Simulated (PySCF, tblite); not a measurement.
**C₅H₉GeNS: geometry, infrared bands and NMR shifts**

What infrared bands and NMR shifts should C₅H₉GeNS (`C=[C](C)[GeH2][S]CC#N`) show?

Computed with tblite 0.8.0 and PySCF 2.14.0, with density-fitted response routines of our own, on a single molecule in the gas phase. Atoms count from 0, in the outputs and in this text.

## (1) The starting structure

17 atoms, charge 0, multiplicity 1; geometry from: force field or distance geometry start.

Bonds of the start (Å): C0–C1 1.33, C1–C2 1.47, C1–Ge3 1.90, Ge3–S4 2.22, S4–C5 1.81, C5–C6 1.48, C6–N7 1.14, C0–H8 1.09, C0–H9 1.08, C2–H10 1.12, C2–H11 1.10, C2–H12 1.11, Ge3–H13 1.57, Ge3–H14 1.55, C5–H15 1.11, C5–H16 1.11.

## (2) Geometry optimisation with GFN2-xTB

What the job is given:

```
{"job": {"kind": "relax", "xc": "GFN2-xTB", "basis": "xTB"}, "charge": 0, "multiplicity": 1}
C     -1.723000     1.429500     0.904800
C     -1.376100     0.780200    -0.202800
C     -2.444300     0.154300    -0.998000
Ge     0.474400     0.697300    -0.630800
S      1.243000    -1.365700    -0.917200
C      2.164800    -1.898400     0.550400
C      3.366000    -1.035600     0.636400
N      4.280100    -0.357300     0.706800
H     -2.751700     1.535500     1.238900
H     -0.952000     1.886100     1.505400
H     -3.415800     0.353500    -0.481300
H     -2.375600    -0.940900    -1.099700
H     -2.577100     0.652800    -1.984200
H      1.252000     1.229000     0.622700
H      0.865900     1.654000    -1.788100
H      2.444100    -2.967800     0.486100
H      1.518300    -1.794400     1.440600
```

On the command line:

```
$ OMP_NUM_THREADS=1 python probes_run.py task.json out
```

The driver reads the jobs from task.json and runs them one after another.

Standard output:

```text
step      E/eV     max force
  0    -634.27909    1.892
  1    -634.42662    2.860
  2    -634.42842    4.172
  3    -634.53249    0.494
  4    -634.54803    0.450
  5    -634.57162    0.497
  6    -634.58953    0.298
  7    -634.59709    0.280
  8    -634.61063    0.235
  9    -634.62017    0.246
 10    -634.63138    0.334
 11    -634.64078    0.271
 12    -634.64792    0.172
 13    -634.65246    0.153
 14    -634.65666    0.159
 15    -634.66057    0.150
 16    -634.66326    0.122
 17    -634.66493    0.100
 18    -634.66641    0.094
 19    -634.66831    0.118
 20    -634.67048    0.118
 21    -634.67244    0.107
 22    -634.67418    0.089
 23    -634.67614    0.130
 24    -634.67851    0.152
 25    -634.68071    0.110
 26    -634.68200    0.085
 27    -634.68277    0.074
 28    -634.68364    0.102
 29    -634.68485    0.132
 30    -634.68620    0.128
 31    -634.68729    0.081
 32    -634.68801    0.061
 33    -634.68863    0.071
 34    -634.68932    0.076
 35    -634.68997    0.075
 36    -634.69045    0.052
 37    -634.69076    0.040
 38    -634.69104    0.056
 39    -634.69138    0.076
 40    -634.69181    0.084
 41    -634.69229    0.073
 42    -634.69276    0.058
 43    -634.69321    0.055
 44    -634.69368    0.070
 45    -634.69422    0.081
 46    -634.69476    0.076
 47    -634.69516    0.057
 48    -634.69540    0.039
 49    -634.69556    0.040
 50    -634.69571    0.035
 51    -634.69587    0.042
 52    -634.69602    0.039
 53    -634.69619    0.036
 54    -634.69641    0.053
 55    -634.69671    0.058
 56    -634.69701    0.058
 57    -634.69724    0.042
 58    -634.69740    0.036
 59    -634.69758    0.053
 60    -634.69788    0.084
 61    -634.69843    0.115
 62    -634.69927    0.122
 63    -634.70027    0.092
 64    -634.70125    0.076
 65    -634.70211    0.085
 66    -634.70290    0.100
 67    -634.70379    0.088
 68    -634.70489    0.091
 69    -634.70649    0.126
 70    -634.70910    0.225
 71    -634.71305    0.303
 72    -634.71777    0.270
 73    -634.72073    0.216
 74    -634.71767    0.501
 75    -634.72435    0.091
 76    -634.72551    0.101
 77    -634.72782    0.085
 78    -634.73008    0.130
 79    -634.73128    0.105
 80    -634.73247    0.108
 81    -634.73350    0.092
 82    -634.73466    0.098
 83    -634.73553    0.061
 84    -634.73632    0.095
 85    -634.73692    0.093
 86    -634.73749    0.061
 87    -634.73792    0.062
 88    -634.73828    0.061
 89    -634.73863    0.077
 90    -634.73904    0.050
 91    -634.73943    0.043
 92    -634.73974    0.040
 93    -634.74001    0.047
 94    -634.74029    0.055
 95    -634.74058    0.108
 96    -634.74091    0.045
 97    -634.74146    0.053
 98    -634.74226    0.125
 99    -634.74406    0.229
100    -634.74726    0.420
101    -634.75175    0.442
102    -634.75709    0.303
103    -634.75616    0.345
104    -634.75989    0.481
105    -634.76328    0.192
106    -634.76526    0.086
107    -634.76733    0.141
108    -634.76935    0.166
109    -634.77130    0.127
110    -634.77253    0.104
111    -634.77459    0.130
112    -634.77723    0.227
113    -634.77754    0.168
114    -634.77948    0.250
115    -634.78055    0.116
116    -634.78148    0.075
117    -634.78231    0.069
118    -634.78280    0.056
119    -634.78344    0.057
120    -634.78395    0.078
121    -634.78451    0.126
122    -634.78508    0.057
123    -634.78588    0.069
124    -634.78623    0.093
125    -634.78649    0.073
126    -634.78690    0.103
127    -634.78727    0.051
128    -634.78763    0.058
129    -634.78797    0.043
130    -634.78834    0.040
131    -634.78867    0.056
132    -634.78845    0.209
133    -634.78904    0.094
134    -634.78917    0.044
135    -634.78937    0.027
136    -634.78957    0.063
137    -634.78984    0.061
138    -634.79025    0.056
139    -634.79069    0.049
140    -634.79115    0.056
141    -634.79170    0.064
142    -634.79248    0.147
143    -634.79338    0.071
144    -634.79435    0.127
145    -634.79501    0.051
146    -634.79549    0.051
147    -634.79604    0.052
148    -634.79671    0.052
149    -634.79739    0.058
150    -634.79817    0.075
151    -634.79882    0.113
152    -634.79957    0.174
153    -634.79979    0.220
154    -634.80096    0.060
155    -634.80120    0.042
156    -634.80152    0.031
157    -634.80170    0.036
158    -634.80191    0.023
159    -634.80202    0.022
160    -634.80212    0.036
161    -634.80223    0.051
162    -634.80237    0.055
163    -634.80250    0.041
164    -634.80263    0.031
165    -634.80275    0.026
166    -634.80284    0.032
167    -634.80290    0.032
168    -634.80293    0.026
169    -634.80296    0.016
170    -634.80298    0.012
171    -634.80302    0.013
172    -634.80305    0.018
173    -634.80309    0.024
174    -634.80313    0.030
175    -634.80320    0.029
176    -634.80329    0.029
177    -634.80341    0.026
178    -634.80351    0.021
179    -634.80358    0.017
180    -634.80361    0.012
181    -634.80363    0.014
182    -634.80364    0.009
```

Along the way: (not every step is listed)

| step | energy from step 0 (eV) | largest force (eV/Å) |
| --- | --- | --- |
| 0 | 0.0000 | 1.8917 |
| 1 | -0.1475 | 2.8602 |
| 2 | -0.1493 | 4.1719 |
| 3 | -0.2534 | 0.4941 |
| 4 | -0.2689 | 0.4501 |
| 5 | -0.2925 | 0.4972 |
| 6 | -0.3104 | 0.2977 |
| 7 | -0.3180 | 0.2795 |
| 8 | -0.3315 | 0.2354 |
| 24 | -0.3994 | 0.1522 |
| 40 | -0.4127 | 0.0841 |
| 56 | -0.4179 | 0.0576 |
| 72 | -0.4387 | 0.2699 |
| 88 | -0.4592 | 0.0614 |
| 104 | -0.4808 | 0.4815 |
| 120 | -0.5049 | 0.0779 |
| 136 | -0.5105 | 0.0627 |
| 152 | -0.5205 | 0.1744 |
| 168 | -0.5238 | 0.0260 |
| 177 | -0.5243 | 0.0258 |
| 178 | -0.5244 | 0.0206 |
| 179 | -0.5245 | 0.0171 |
| 180 | -0.5245 | 0.0116 |
| 181 | -0.5245 | 0.0140 |
| 182 | -0.5245 | 0.0095 |

Close pairs (by a distance rule), those that changed most:

| bond | before (Å) | after (Å) | change (Å) |
| --- | --- | --- | --- |
| C1–Ge3 | 1.901 | 1.976 | +0.074 |
| Ge3–H13 | 1.568 | 1.508 | -0.060 |
| C5–C6 | 1.481 | 1.429 | -0.053 |
| Ge3–H14 | 1.552 | 1.510 | -0.042 |
| S4–C5 | 1.813 | 1.848 | +0.035 |
| C2–H10 | 1.118 | 1.088 | -0.030 |
| C1–C2 | 1.471 | 1.495 | +0.024 |
| C2–H12 | 1.113 | 1.091 | -0.022 |

The next job starts from the end point, and lists it.

## (3) Harmonic vibrations with GFN2-xTB

What the job is given:

```
{"job": {"kind": "ir", "xc": "GFN2-xTB", "basis": "xTB"}, "charge": 0, "multiplicity": 1}
C     -0.971693     1.107937     1.181846
C     -0.958967     0.711376    -0.080811
C     -2.155030     0.153796    -0.783775
Ge     0.706035     0.796865    -1.140671
S      1.566162    -1.255672    -1.335784
C      1.576340    -1.778307     0.436440
C      2.097972    -0.721568     1.244271
N      2.490409     0.174728     1.837955
H     -1.864702     1.060164     1.788037
H     -0.087865     1.501906     1.658880
H     -2.998856     0.040392    -0.105821
H     -1.917690    -0.817174    -1.222375
H     -2.443608     0.817623    -1.599632
H      1.727270     1.729423    -0.538513
H      0.461009     1.177205    -2.581144
H      2.208768    -2.664553     0.488270
H      0.557449    -2.022112     0.742915
```

Standard output:

```text
mode    cm-1     km/mol
  1      30.9      1.97
  2      47.7      7.46
  3      64.3      2.01
  4      78.0      2.80
  5     123.1      8.64
  6     134.1      1.09
  7     183.6      0.53
  8     218.3      0.30
  9     308.9      5.03
 10     361.0      0.54
 11     370.6     22.18
 12     379.9     32.09
 13     440.2     39.97
 14     492.7     14.96
 15     528.7      1.53
 16     604.0      4.61
 17     643.3    274.39
 18     692.9     10.54
 19     695.5     70.55
 20     796.8    194.44
 21     840.9      9.45
 22     908.6     36.61
 23     951.9      4.13
 24    1000.0      3.29
 25    1002.5      6.68
 26    1036.5      0.42
 27    1072.6      3.05
 28    1176.2      2.38
 29    1176.6      6.06
 30    1385.2      8.18
 31    1392.8     10.37
 32    1409.1      1.74
 33    1467.1      7.49
 34    1472.8      5.57
 35    1684.2      2.35
 36    1899.6    225.07
 37    1974.9    417.84
 38    2391.6    154.18
 39    2957.2      1.72
 40    2975.9     24.21
 41    2990.8      0.09
 42    2994.2     13.88
 43    3021.6     33.72
 44    3060.8     31.74
 45    3092.3     32.93
```

Which atoms move in the most intense modes:

| cm⁻¹ | km/mol | atoms |
| --- | --- | --- |
| 440 | 40.0 | H13 35 %, H14 35 % |
| 643 | 274.4 | H14 42 %, H13 34 % |
| 696 | 70.5 | H9 32 %, H8 28 %, C5 12 %, H14 10 % |
| 797 | 194.4 | H13 48 %, H14 46 % |
| 909 | 36.6 | H8 41 %, H9 33 %, C0 23 % |
| 1900 | 225.1 | H13 51 %, H14 47 % |
| 1975 | 417.8 | H14 51 %, H13 47 % |
| 2392 | 154.2 | C6 60 %, N7 39 % |

## (4) Nuclear shieldings: PBE0/pcSseg-1

Same as in step 3 but for these lines:

```diff
@@ -1,2 +1,2 @@
-{"job": {"kind": "ir", "xc": "GFN2-xTB", "basis": "xTB"}, "charge": 0, "multiplicity": 1}
+{"job": {"kind": "nmr", "xc": "PBE0", "basis": "pcSseg-1"}, "charge": 0, "multiplicity": 1}
 C     -0.971693     1.107937     1.181846
```

Level: GIAO PBE0/pcSseg-1 NMR shielding, non-relativistic, gas phase.

Standard output:

```text
coarse grid: 67000 points
cycle   1  E = -2724.7893182628  dE =  2.024e-01  |g| = 9.865e-01  |ddm| = 3.936e+00
cycle   2  E = -2724.6201276281  dE =  1.692e-01  |g| = 1.302e+00  |ddm| = 1.462e+00
cycle   3  E = -2724.8628998014  dE = -2.428e-01  |g| = 4.107e-01  |ddm| = 1.066e+00
cycle   4  E = -2724.8972828267  dE = -3.438e-02  |g| = 8.675e-02  |ddm| = 2.899e-01
cycle   5  E = -2724.8985496329  dE = -1.267e-03  |g| = 1.290e-02  |ddm| = 7.873e-02
cycle   6  E = -2724.8985936134  dE = -4.398e-05  |g| = 2.983e-03  |ddm| = 2.023e-02
cycle   7  E = -2724.8985956989  dE = -2.085e-06  |g| = 1.033e-03  |ddm| = 3.983e-03
final grid: 140168 points
cycle   8  E = -2724.8986088615  dE =  2.371e-07  |g| = 1.547e-03  |ddm| = 3.263e-03
cycle   9  E = -2724.8986076004  dE =  1.261e-06  |g| = 2.716e-03  |ddm| = 3.444e-03
cycle  10  E = -2724.8986094429  dE = -1.842e-06  |g| = 3.114e-04  |ddm| = 2.243e-03
cycle  11  E = -2724.8986094640  dE = -2.115e-08  |g| = 8.158e-05  |ddm| = 2.481e-04
cycle  12  E = -2724.8986094655  dE = -1.473e-09  |g| = 1.149e-05  |ddm| = 6.313e-05
cycle  13  E = -2724.8986094655  dE = -2.728e-11  |g| = 3.170e-06  |ddm| = 1.479e-05
converged SCF energy = -2724.8986094655

GIAO shielding tensors (ppm)
atom      isotropic    diamagn.    paramagn.     s11        s22        s33       span
  0 C       48.824     255.441    -206.617    -66.282     66.057    146.697    212.978
  1 C       37.701     266.892    -229.190    -67.872     19.815    161.161    229.033
  2 C      160.447     246.688     -86.241    143.384    151.071    186.885     43.501
  3 Ge    1420.204    2758.194   -1337.990   1314.508   1424.575   1521.530    207.022
  4 S      623.075    1057.547    -434.471    494.172    532.082    842.972    348.800
  5 C      171.729     252.436     -80.707    161.121    172.403    181.664     20.543
  6 C       65.590     264.642    -199.052    -50.128    -44.228    291.124    341.252
  7 N      -40.644     339.953    -380.597   -207.288   -179.779    265.135    472.423
  8 H       25.353      32.028      -6.676     21.927     24.996     29.134      7.208
  9 H       25.567      34.392      -8.825     21.402     24.423     30.875      9.474
 10 H       29.712      30.065      -0.353     25.816     27.603     35.718      9.903
 11 H       29.339      30.502      -1.163     24.163     30.183     33.671      9.508
 12 H       29.534      28.810       0.724     25.015     27.960     35.628     10.614
 13 H       26.273      31.477      -5.204     20.137     21.462     37.221     17.085
 14 H       26.878      29.927      -3.049     20.735     21.391     38.508     17.773
 15 H       28.690      26.836       1.854     22.438     26.159     37.474     15.035
 16 H       28.646      31.922      -3.275     23.969     26.585     35.385     11.416
```

It took 1.7 min on 1 thread of Arm Neoverse N1, shared host; peak memory 1 GiB.

The references, computed at this level on geometries of the same kind, shield at (ppm): ¹H TMS 31.72, ¹³C TMS 186.9, ¹⁵N NH3 267.7, ³³S CS2 504, ⁷³Ge GeMe4 1331. Their shielding less the atom's gives the shift. The references are single molecules in the gas phase, so shifts against H2O, NH3, PH3, H3PO4 or CFCl3 are not on the usual liquid scales and can be off by tens of ppm. Atoms listed in one row are averaged.

| atoms | environment | σ (ppm) | δ (ppm) |
| --- | --- | --- | --- |
| C1 | fully substituted alkene carbon | 37.7 | 149.2 |
| C0 | terminal =CH2 carbon | 48.8 | 138.1 |
| C6 | nitrile carbon | 65.6 | 121.3 |
| C2 | allylic methyl carbon | 160.4 | 26.5 |
| C5 | sp3 CH2 bonded to S, α to a nitrile | 171.7 | 15.2 |
| H8 | hydrogen on a terminal =CH2 carbon | 25.35 | 6.36 |
| H9 | hydrogen on a terminal =CH2 carbon | 25.57 | 6.15 |
| H13, H14 | hydrogen on a germanium bonded to C, S | 26.58 | 5.14 |
| H15, H16 | hydrogen on an sp3 CH2 bonded to S, α to a nitrile | 28.67 | 3.05 |
| H10, H11, H12 | hydrogen on an allylic methyl carbon | 29.53 | 2.19 |
| Ge3 | germanium bonded to C, S, 2 H | 1420 | -89 |
| S4 | sulfur bonded to C, Ge | 623 | -119 |
| N7 | nitrile nitrogen | -40.6 | 308.4 |

Charges from the same density, by scheme (e):

| atoms | Mulliken | IAO | Hirshfeld | ESP fit |
| --- | --- | --- | --- | --- |
| C0 | -0.04 | -0.30 | -0.10 | -0.53 |
| C1 | -0.69 | -0.21 | -0.07 | 0.19 |
| C2 | -0.16 | -0.42 | -0.12 | -0.37 |
| Ge3 | 0.40 | 0.55 | 0.31 | 0.14 |
| S4 | -0.18 | -0.15 | -0.09 | -0.19 |
| C5 | -0.28 | -0.37 | -0.05 | -0.44 |
| C6 | 0.08 | 0.14 | 0.08 | 0.43 |
| N7 | -0.25 | -0.24 | -0.21 | -0.46 |

Mayer bond orders: C0–C1 1.95, C1–C2 1.04, C1–Ge3 0.83, Ge3–S4 0.96, S4–C5 0.98, C5–C6 1.01, C6–N7 2.98.

The fields below are evaluated on a grid from the run's orbitals.

Frontier orbitals at PBE0/pcSseg-1, with the share of their density that lies nearest to each atom:

| orbital | energy (eV) | lies on |
| --- | --- | --- |
| HOMO | -7.29 | S4 77 % |
| LUMO | -0.60 | C0, C1 about 21 % each; Ge3 14 %; S4 14 % |

ELF in a plane through or near 5 of the atoms.

Ten even steps from ' ' (0.00) to '@' (1.00):
```
                                                        
                                                        
                                                        
                                  ..::..                
          ..==++==--    ..****==--##%%**..              
        ::==**##**++::  ::@@@@##**%%@@##::              
      ..--++**####**--  ..%%%%====++##==                
      ..--==##%%%%%%++    --++==--++++..                
      ..--++##--  **++    ::==####**++..                
        ::==**++--++--    --**++**..**--..              
            ..--==::  ..::==**%%**####**%%%%**::        
                ::--======--==++======%%@@@@@@##        
            ..==##==::####==::..    ::%%@@@@@@##        
            ==%%%%..**::%%==::        ++@@@@%%--        
          ..++%%@@++::**##--..          ....            
          ..++##@@@@%%##++::                            
            ..==++**++--..                              
                ::::....                                
                                                        
                                                        
```
The map spans 11.4 Å across and 9.7 Å up, centred on the molecule. Atoms in the plane (x, y in Å): C0 (1.0, 1.6), C1 (1.1, 0.3), S4 (-1.6, -1.8), C6 (-2.4, 0.7), H12 (2.9, -0.9).

log10 of the density (e/Å³) in the same plane.

Ten even steps from ' ' (-4.0) to '@' (1.9):
```
                                                        
                                                        
              ....      ......::::::::....              
        ....::::::::....::::----------::::..            
      ..::--========------====++++++++==--::            
    ..::--==++++++++==--==++++******++==--::..          
    ..--==++********++====++**##@@##**++--::..          
    ::--==++**####**++====++**##%%##**==--::::..        
    ::--==++**####**++====++++**####**++==--::::..      
    ..::====++******++====++++**@@##**++++==--::..      
    ..::--====++++++++++++++**************++==--::..    
      ..::--==++++++++++++++++++++**********====::..    
      ..::--==++**********++++++====++++**++==--::..    
      ..::--==++**##@@****++++==========++==----..      
      ..::--==++****##**++++==------------::::..        
        ::::--==++****++++==----::::::::......          
        ..::----========----::::......                  
          ..::::--------::::::....                      
              ............                              
                                                        
```
The map spans 11.4 Å across and 9.7 Å up, centred on the molecule. Atoms in the plane (x, y in Å): C0 (1.0, 1.6), C1 (1.1, 0.3), S4 (-1.6, -1.8), C6 (-2.4, 0.7), H12 (2.9, -0.9).

On the surface of density 0.002 e/bohr³ the electrostatic potential runs from -1.62 V near N7 to 1.38 V near H15.

## (5) Results

| quantity | value |
| --- | --- |
| strongest single infrared mode (GFN2-xTB) | 1975 cm⁻¹, 418 km/mol |
| zero-point energy (GFN2-xTB) | 75.1 kcal/mol |
| ¹³C shifts against TMS (PBE0/pcSseg-1) | 149.2, 138.1, 121.3, 26.5, 15.2 ppm |
| ¹H shifts against TMS (PBE0/pcSseg-1, means over atoms taken as alike) | 6.36, 6.15, 5.14, 3.05, 2.19 ppm |
| ⁷³Ge shifts against GeMe4 (PBE0/pcSseg-1) | -89 ppm |
| ³³S shifts against CS2 (PBE0/pcSseg-1) | -119 ppm |
| ¹⁵N shifts against NH3 (PBE0/pcSseg-1) | 308.4 ppm |
| surface potential, least and greatest | -1.62 V and 1.38 V |

What this shows: Relaxing lowered the energy by 0.525 eV in 182 steps; the close pair that moved most is C1–Ge3, from 1.901 to 1.976 Å. All 45 modes are real, so the xTB geometry is a minimum. The strongest single mode, at 1975 cm⁻¹, moves mainly H14 and H13. Unscaled tight-binding wavenumbers are off by several per cent, some by more. Its intensities can rank the bands wrongly. The most deshielded carbon is C1 (fully substituted alkene carbon), at 149.2 ppm: an sp2 carbon of a C=C bond. At PBE0/pcSseg-1: Shielding is most anisotropic at N7 (span 472 ppm, paramagnetic term -381 ppm). At PBE0/pcSseg-1, counted by nearest atom on the grid, the HOMO lies on S4 77 %, the LUMO on C0, C1 about 21 % each; Ge3 14 %. Spin-orbit coupling is left out, which matters for shieldings and couplings at and beside the heavy atoms.
